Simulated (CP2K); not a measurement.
# GeHBrO (SMILES [OH][Ge][Br]) at IPEA1-xTB

What is the energy difference between two shapes of GeHBrO at IPEA1-xTB? 

Program for the calculation: CP2K 2026.2.

2 further runs of the same task are left out: 1 that didn't finish, 1 set aside as unsound or not needed.

### 1 Starting point

GeHBrO has 4 atoms, charge 0, and is taken as a singlet. As SMILES, `[OH][Ge][Br]`. Geometry: relaxed at PBE0-D4/def2-TZVP.

Bond lengths: O1–Ge2 1.771 Å, Ge2–Br3 2.376 Å, O1–H4 0.963 Å. Angles: O1–Ge2–Br3 98.8°, Ge2–O1–H4 115.4°.

### 2 Energy and forces at IPEA1-xTB

File calc.inp:

```
&GLOBAL
  PROJECT_NAME calc
  RUN_TYPE ENERGY_FORCE
  PRINT_LEVEL MEDIUM
&END GLOBAL

&FORCE_EVAL
  METHOD QUICKSTEP
  &DFT
    &QS
      METHOD XTB
      EPS_DEFAULT 1.0E-10
      &XTB
        GFN_TYPE TBLITE
        &TBLITE
          METHOD IPEA1
        &END TBLITE
        CHECK_ATOMIC_CHARGES F
      &END XTB
    &END QS
    &POISSON
      PERIODIC NONE
      POISSON_SOLVER ANALYTIC
    &END POISSON
    &SCF
      SCF_GUESS ATOMIC
      EPS_SCF 1.0E-06
      MAX_SCF 150
      ADDED_MOS 4
      &DIAGONALIZATION
        ALGORITHM STANDARD
      &END DIAGONALIZATION
      &MIXING
        METHOD DIRECT_P_MIXING
        ALPHA 0.4
      &END MIXING
    &END SCF
    &PRINT
      &MOMENTS
        PERIODIC F
        REFERENCE COM
        MAX_MOMENT 1
      &END MOMENTS
      &MO ON
        ENERGIES T
        OCCUPATION_NUMBERS T
        NDIGITS 6
        &EACH
          QS_SCF 0
        &END EACH
        ADD_LAST NUMERIC
      &END MO
      &HIRSHFELD OFF
      &END HIRSHFELD
    &END PRINT
  &END DFT
  &SUBSYS
    &CELL
      ABC 14.6 13.7 13.7
      PERIODIC NONE
    &END CELL
    &COORD
      O     -0.884800     0.569300    -0.516300
      Ge    -0.674200    -0.628600     0.771400
      Br     1.688500    -0.856600     0.675300
      H     -0.074000     0.855700    -0.950600
    &END COORD
    &TOPOLOGY
      &CENTER_COORDINATES
      &END CENTER_COORDINATES
    &END TOPOLOGY
  &END SUBSYS
  &PRINT
    &FORCES ON
    &END FORCES
  &END PRINT
&END FORCE_EVAL
```

Run with:

```console
$ OMP_NUM_THREADS=1 cp2k.psmp calc.inp > calc.out
```

The log of the run:

```text
CP2K| version string:                                       CP2K version 2026.2
[...]
 GLOBAL| Method name                                                        CP2K
[...]
 GLOBAL| Run type                                                   ENERGY_FORCE
[...]
                             - Atoms:                                          4
[...]
                             - Spherical basis functions:                     25
[...]
 Number of electrons:                                                         18
[...]
  *** SCF run converged in    18 steps ***
[...]
  Fermi energy:                                                -0.33339911032946
[...]
 TB_DIPOLE| Moment [Debye]          0.75940921      -0.15450333       0.05859736
 TB_DIPOLE| Derivative [a.u.]       0.00000000       0.00000000       0.00000000
[...]
 ENERGY| Total FORCE_EVAL ( QS ) energy [hartree]            -11.436792818271623
 FORCES| Atomic forces [hartree/bohr]
 FORCES|   Atom     x               y               z               |f|
 FORCES|      1  6.14912102E-03 -1.89261770E-02  1.99328380E-02   2.81661126E-02
 FORCES|      2  2.31765460E-02  1.45350984E-02 -1.94059763E-02   3.35412177E-02
 FORCES|      3 -2.38249568E-02 -1.12792140E-03  4.74193343E-03   2.43184438E-02
 FORCES|      4 -5.50071018E-03  5.51899999E-03 -5.26879513E-03   9.40624131E-03
 FORCES| Sum     4.25007252E-17 -3.29597460E-17 -7.80625564E-17
 FORCES| Total atomic force                                       9.47967258E-17
[...]
```

Run time: 0.24 s. Hardware: 1 thread of Arm Neoverse V2, shared host.

### 3 The distorted shape

File mol.inp:

```
&GLOBAL
   PROJECT mol
   RUN_TYPE ENERGY_FORCE
   PRINT_LEVEL MEDIUM
&END
&FORCE_EVAL
   METHOD Quickstep
   &DFT
      &QS
         METHOD XTB
         EPS_DEFAULT 1.0E-10
         &XTB
            GFN_TYPE TBLITE
            &TBLITE
               METHOD IPEA1
            &END
            CHECK_ATOMIC_CHARGES F
         &END
      &END
      &POISSON
         PERIODIC NONE
         POISSON_SOLVER ANALYTIC
      &END
      &SCF
         SCF_GUESS ATOMIC
         EPS_SCF 1.0E-06
         MAX_SCF 150
         ADDED_MOS 4
         &DIAGONALIZATION
            ALGORITHM STANDARD
         &END
         &MIXING
            METHOD DIRECT_P_MIXING
            ALPHA 0.4
         &END
      &END
      &PRINT
         &MOMENTS
            PERIODIC F
            REFERENCE COM
            MAX_MOMENT 1
         &END
         &MO ON
            ENERGIES T
            OCCUPATION_NUMBERS T
            NDIGITS 6
            &EACH
               QS_SCF 0
            &END
            ADD_LAST NUMERIC
         &END
         &HIRSHFELD OFF
         &END
      &END
   &END
   &SUBSYS
      &CELL
         ABC 14.6 13.7 13.7
         PERIODIC NONE
      &END
      &COORD
         O     -0.908675     0.571467    -0.546532
         Ge    -0.667287    -0.599306     0.786716
         Br     1.681220    -0.835721     0.693689
         H     -0.085401     0.832474    -0.935612
      &END
      &TOPOLOGY
         &CENTER_COORDINATES
         &END
      &END
   &END
   &PRINT
      &FORCES ON
      &END
   &END
&END
```

Run with:

```console
$ OMP_NUM_THREADS=1 cp2k.psmp -i mol.inp -o mol.out
```

The log of the run:

```text
CP2K| version string:                                       CP2K version 2026.2
[...]
 GLOBAL| Method name                                                        CP2K
[...]
 GLOBAL| Run type                                                   ENERGY_FORCE
[...]
                             - Atoms:                                          4
[...]
                             - Spherical basis functions:                     25
[...]
 Number of electrons:                                                         18
[...]
  *** SCF run converged in    18 steps ***
[...]
  Fermi energy:                                                -0.33511991121266
[...]
 TB_DIPOLE| Moment [Debye]          0.83030898      -0.20007490       0.15329298
 TB_DIPOLE| Derivative [a.u.]       0.00000000       0.00000000       0.00000000
[...]
 ENERGY| Total FORCE_EVAL ( QS ) energy [hartree]            -11.435427169453847
 FORCES| Atomic forces [hartree/bohr]
 FORCES|   Atom     x               y               z               |f|
 FORCES|      1 -6.92203270E-03 -2.64453762E-02  3.26145009E-02   4.25555887E-02
 FORCES|      2  1.71499914E-02  1.55496058E-02 -2.17003615E-02   3.17303977E-02
 FORCES|      3 -2.10346342E-02 -2.16309736E-04  3.84715795E-03   2.13846498E-02
 FORCES|      4  1.08066755E-02  1.11120800E-02 -1.47612973E-02   2.14046363E-02
 FORCES| Sum     3.64291930E-17  3.64291930E-17 -4.85722573E-17
 FORCES| Total atomic force                                       7.08056240E-17
[...]
```

Run time: 0.22 s. Hardware: 1 thread of Arm Neoverse V2, shared host.

### 4 Summary of results

Level: IPEA1-xTB.

```
                                                  quantity         value
                                 first shape: total energy  -11.43679 Eh
    first shape: dipole moment (from atomic charges alone)        0.78 D
                                  first shape: HOMO energy     -11.95 eV
                                  first shape: LUMO energy      -8.18 eV
                                first shape: HOMO–LUMO gap       3.77 eV
                     first shape: largest force on an atom    1.725 eV/Å
                             distorted shape: total energy  -11.43543 Eh
distorted shape: dipole moment (from atomic charges alone)        0.87 D
                              distorted shape: HOMO energy     -11.92 eV
                              distorted shape: LUMO energy      -8.22 eV
                            distorted shape: HOMO–LUMO gap       3.70 eV
                 distorted shape: largest force on an atom    2.188 eV/Å
                    energy change with the atoms displaced      0.037 eV
```

In words: With the atoms displaced the energy rises by 0.04 eV (0.9 kcal/mol). The first shape isn't relaxed at this level, so the change isn't measured from a minimum. The largest force (first shape) is 1.72 eV/Å: the shape isn't a stationary point for this species at this level. The dipole (first shape) comes from point charges on the atoms alone, without atomic dipoles, so it is partial. The dipole (distorted shape) comes from point charges on the atoms alone, without atomic dipoles, so it is partial.
